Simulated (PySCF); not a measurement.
# [Ra(OH)]+: forces at shaken geometries

How stiff is [Ra(OH)]+? Its atoms are displaced at random by several amounts. The structure is generated, not taken from experiment.

Method: B3LYP, Ra CRENBL with ECP78, O def2-SVP, H def2-SVP; scalar-relativistic core potentials, no spin–orbit coupling; program: PySCF 2.14.0.

6 further runs of the same task are left out: 3 for a known fault of the program, 2 that didn't finish, 1 set aside as unsound or not needed.

## (1) Where the work starts

3 atoms, charge 1, spin multiplicity 1.

Bond lengths: Ra1–O2 2.256 Å, O2–H3 0.963 Å. Angles: Ra1–O2–H3 179.9°.

Geometry (Å):

| atom | x (Å) | y (Å) | z (Å) |
| --- | --- | --- | --- |
| Ra1 | -0.0410 | 0.0000 | -0.0360 |
| O2 | 0.1515 | 0.0000 | 2.2116 |
| H3 | 0.2351 | 0.0000 | 3.1714 |

Formal oxidation states: Ra +2. An earlier session relaxed this geometry at B3LYP, Ra CRENBL with ECP78, O def2-SVP, H def2-SVP (singlet, point group C∞v).

Its energy there is -99.705961 Eh.

## (2) Atoms moved at random, σ = 0.03 Å

Contents of run.py (the lines that set the calculation):

```python
mol = gto.M(atom='''
Ra     0.01276     0.03303    -0.05818
O      0.11883    -0.06776     2.22302
H      0.21406     0.03474     3.18206''',
    basis={'Ra': 'CRENBL', 'O': 'def2-SVP', 'H': 'def2-SVP'},
    ecp={'Ra': 'CRENBL'},
    charge=1, spin=0)
mf = dft.RKS(mol, xc='B3LYP')
mf.grids.atom_grid = (50, 194)
mf = mf.density_fit()  # fitting sets: Ra AutoAux, O def2-universal-JKFIT, H def2-universal-JKFIT
mf.conv_tol = 1e-08; mf.max_cycle = 55
mf.kernel(dm0)  # dm0: the density of the relaxed state
```

Run with:

```console
$ OMP_NUM_THREADS=2 python run.py
```

What it wrote:

```text
init E= -99.6951249734705
  HOMO = -0.406986381393315  LUMO = -0.230099286573459  gap/eV = 4.81334
cycle= 1 E= -99.7051067731808  delta_E= -0.00998  |g|= 0.0268  |ddm|= 0.254
  HOMO = -0.392437239134464  LUMO = -0.229465424599184  gap/eV = 4.43469
cycle= 2 E= -99.704658349034  delta_E= 0.000448  |g|= 0.0546  |ddm|= 0.154
  HOMO = -0.400713171101896  LUMO = -0.228990141905033  gap/eV = 4.67282
cycle= 3 E= -99.7053081640675  delta_E= -0.00065  |g|= 0.00471  |ddm|= 0.0875
  HOMO = -0.400733376617804  LUMO = -0.228787929669977  gap/eV = 4.67887
cycle= 4 E= -99.7053130188874  delta_E= -4.85e-06  |g|= 0.000912  |ddm|= 0.00642
  HOMO = -0.400766073819825  LUMO = -0.228817270514448  gap/eV = 4.67897
cycle= 5 E= -99.7053132675697  delta_E= -2.49e-07  |g|= 0.000201  |ddm|= 0.00194
  HOMO = -0.400762414424028  LUMO = -0.228825175860841  gap/eV = 4.67865
cycle= 6 E= -99.7053132783388  delta_E= -1.08e-08  |g|= 2.34e-05  |ddm|= 0.00032
  HOMO = -0.400760543030088  LUMO = -0.228823008573681  gap/eV = 4.67866
cycle= 7 E= -99.7053132785106  delta_E= -1.72e-10  |g|= 7.5e-06  |ddm|= 0.000112
  HOMO = -0.400757200830535  LUMO = -0.228823716806971  gap/eV = 4.67855
Extra cycle  E= -99.7053132784848  delta_E= 2.58e-11  |g|= 1.38e-05  |ddm|= 3.77e-05
converged SCF energy = -99.7053132784848
```

Wall time 0.7 s (2 threads of Arm Neoverse V1, shared host).

Read off: E = -99.705313 Eh (+0.018 eV from the relaxed state), HOMO -10.91 eV, LUMO -6.23 eV, Mulliken charge on Ra1 +1.44 e, largest force component 0.474 eV/Å. 

| atom | Fx | Fy | Fz (eV/Å) |
| --- | --- | --- | --- |
| Ra1 | 0.008 | -0.067 | 0.474 |
| O2 | 0.057 | 0.204 | -0.194 |
| H3 | -0.065 | -0.137 | -0.280 |

## (3) Atoms moved at random, σ = 0.06 Å

Edit run.py (the lines that set the calculation) of step 2 so:

```diff
@@ -1,5 +1,5 @@
 mol = gto.M(atom='''
-Ra     0.01276     0.03303    -0.05818
-O      0.11883    -0.06776     2.22302
-H      0.21406     0.03474     3.18206''',
+Ra     0.02134     0.01532    -0.12503
+O      0.10553    -0.00787     2.23770
+H      0.21877    -0.00745     3.23424''',
     basis={'Ra': 'CRENBL', 'O': 'def2-SVP', 'H': 'def2-SVP'},
```

Run with:

```console
$ OMP_NUM_THREADS=2 python run.py
```

What it wrote:

```text
init E= -99.6712803576059
  HOMO = -0.404266544572659  LUMO = -0.234227240551352  gap/eV = 4.62701
cycle= 1 E= -99.6999546809157  delta_E= -0.0287  |g|= 0.0591  |ddm|= 0.389
  HOMO = -0.365967420689374  LUMO = -0.233871287492352  gap/eV = 3.59452
cycle= 2 E= -99.6961401244633  delta_E= 0.00381  |g|= 0.148  |ddm|= 0.453
  HOMO = -0.385701603973025  LUMO = -0.2324560278755  gap/eV = 4.17002
cycle= 3 E= -99.7010570482098  delta_E= -0.00492  |g|= 0.0101  |ddm|= 0.237
  HOMO = -0.387035002103104  LUMO = -0.231667824361953  gap/eV = 4.22776
cycle= 4 E= -99.7010900234427  delta_E= -3.3e-05  |g|= 0.00199  |ddm|= 0.0232
  HOMO = -0.38735208206044  LUMO = -0.231672364340493  gap/eV = 4.23626
cycle= 5 E= -99.7010908881172  delta_E= -8.65e-07  |g|= 0.000337  |ddm|= 0.00226
  HOMO = -0.387430905677678  LUMO = -0.231687722909655  gap/eV = 4.23799
cycle= 6 E= -99.7010909162096  delta_E= -2.81e-08  |g|= 4.11e-05  |ddm|= 0.000549
  HOMO = -0.387423598372866  LUMO = -0.231686255059053  gap/eV = 4.23783
cycle= 7 E= -99.7010909167083  delta_E= -4.99e-10  |g|= 7.58e-06  |ddm|= 0.000143
  HOMO = -0.387420174323024  LUMO = -0.231686684528025  gap/eV = 4.23772
Extra cycle  E= -99.7010909166761  delta_E= 3.22e-11  |g|= 1.5e-05  |ddm|= 4.54e-05
converged SCF energy = -99.7010909166761
```

Run time: 0.7 s. Hardware: 2 threads of Arm Neoverse V1, shared host.

It gives: E = -99.701091 Eh (+0.133 eV from the relaxed state), HOMO -10.54 eV, LUMO -6.30 eV, Mulliken charge on Ra1 +1.43 e, largest force component 1.851 eV/Å. 

| atom | Fx | Fy | Fz (eV/Å) |
| --- | --- | --- | --- |
| Ra1 | 0.037 | -0.017 | 1.560 |
| O2 | 0.213 | 0.023 | 0.291 |
| H3 | -0.250 | -0.006 | -1.851 |

## (4) Atoms moved at random, σ = 0.06 Å

Edit run.py (the lines that set the calculation) of step 3 so:

```diff
@@ -1,5 +1,5 @@
 mol = gto.M(atom='''
-Ra     0.02134     0.01532    -0.12503
-O      0.10553    -0.00787     2.23770
-H      0.21877    -0.00745     3.23424''',
+Ra    -0.11085    -0.00318    -0.01534
+O      0.14845     0.03166     2.19866
+H      0.30805    -0.02849     3.16358''',
     basis={'Ra': 'CRENBL', 'O': 'def2-SVP', 'H': 'def2-SVP'},
```

Run with:

```console
$ OMP_NUM_THREADS=2 python run.py
```

What it wrote:

```text
init E= -99.6981471849086
  HOMO = -0.416501625028621  LUMO = -0.229186450063363  gap/eV = 5.09711
cycle= 1 E= -99.7051866844958  delta_E= -0.00704  |g|= 0.0325  |ddm|= 0.204
  HOMO = -0.402537870613436  LUMO = -0.22670920051937  gap/eV = 4.78454
cycle= 2 E= -99.7048272428001  delta_E= 0.000359  |g|= 0.0526  |ddm|= 0.0841
  HOMO = -0.411237329909567  LUMO = -0.226457408455612  gap/eV = 5.02812
cycle= 3 E= -99.7053708797273  delta_E= -0.000544  |g|= 0.0105  |ddm|= 0.0812
  HOMO = -0.409830995087639  LUMO = -0.22653706559241  gap/eV = 4.98768
cycle= 4 E= -99.705392903966  delta_E= -2.2e-05  |g|= 0.000798  |ddm|= 0.0147
  HOMO = -0.409920298147317  LUMO = -0.226551550390731  gap/eV = 4.98972
cycle= 5 E= -99.7053930726726  delta_E= -1.69e-07  |g|= 0.000185  |ddm|= 0.00223
  HOMO = -0.409914467712542  LUMO = -0.226552817106871  gap/eV = 4.98952
cycle= 6 E= -99.7053930827612  delta_E= -1.01e-08  |g|= 1.1e-05  |ddm|= 0.000303
  HOMO = -0.409914540731833  LUMO = -0.226551583994809  gap/eV = 4.98956
cycle= 7 E= -99.7053930828081  delta_E= -4.69e-11  |g|= 5.22e-06  |ddm|= 6.41e-05
  HOMO = -0.409913646285443  LUMO = -0.226552036302927  gap/eV = 4.98952
Extra cycle  E= -99.7053930828075  delta_E= 5.54e-13  |g|= 6e-06  |ddm|= 1.89e-05
converged SCF energy = -99.7053930828075
```

Run time: 0.7 s. Hardware: 2 threads of Arm Neoverse V1, shared host.

Read off: E = -99.705393 Eh (+0.015 eV from the relaxed state), HOMO -11.15 eV, LUMO -6.16 eV, Mulliken charge on Ra1 +1.44 e, largest force component 1.242 eV/Å. 

| atom | Fx | Fy | Fz (eV/Å) |
| --- | --- | --- | --- |
| Ra1 | -0.077 | 0.025 | -0.476 |
| O2 | 0.243 | -0.135 | 1.242 |
| H3 | -0.166 | 0.110 | -0.766 |

## (5) The displacements side by side

| σ (Å) | energy rise (eV) | harmonic estimate −½ F·u (eV) | largest force component (eV/Å) |
| --- | --- | --- | --- |
| 0.03 | 0.018 | 0.018 | 0.47 |
| 0.06 | 0.133 | 0.126 | 1.85 |
| 0.06 | 0.015 | 0.017 | 1.24 |

Every displacement raises the energy. For a harmonic well the rise equals −½ F·u; the two differ by at most 13 % here (a move with σ = 0.06 Å), from anharmonicity, the grid and the small forces left at the relaxed point. The bases are small and lack diffuse functions. Spin–orbit coupling is left out.
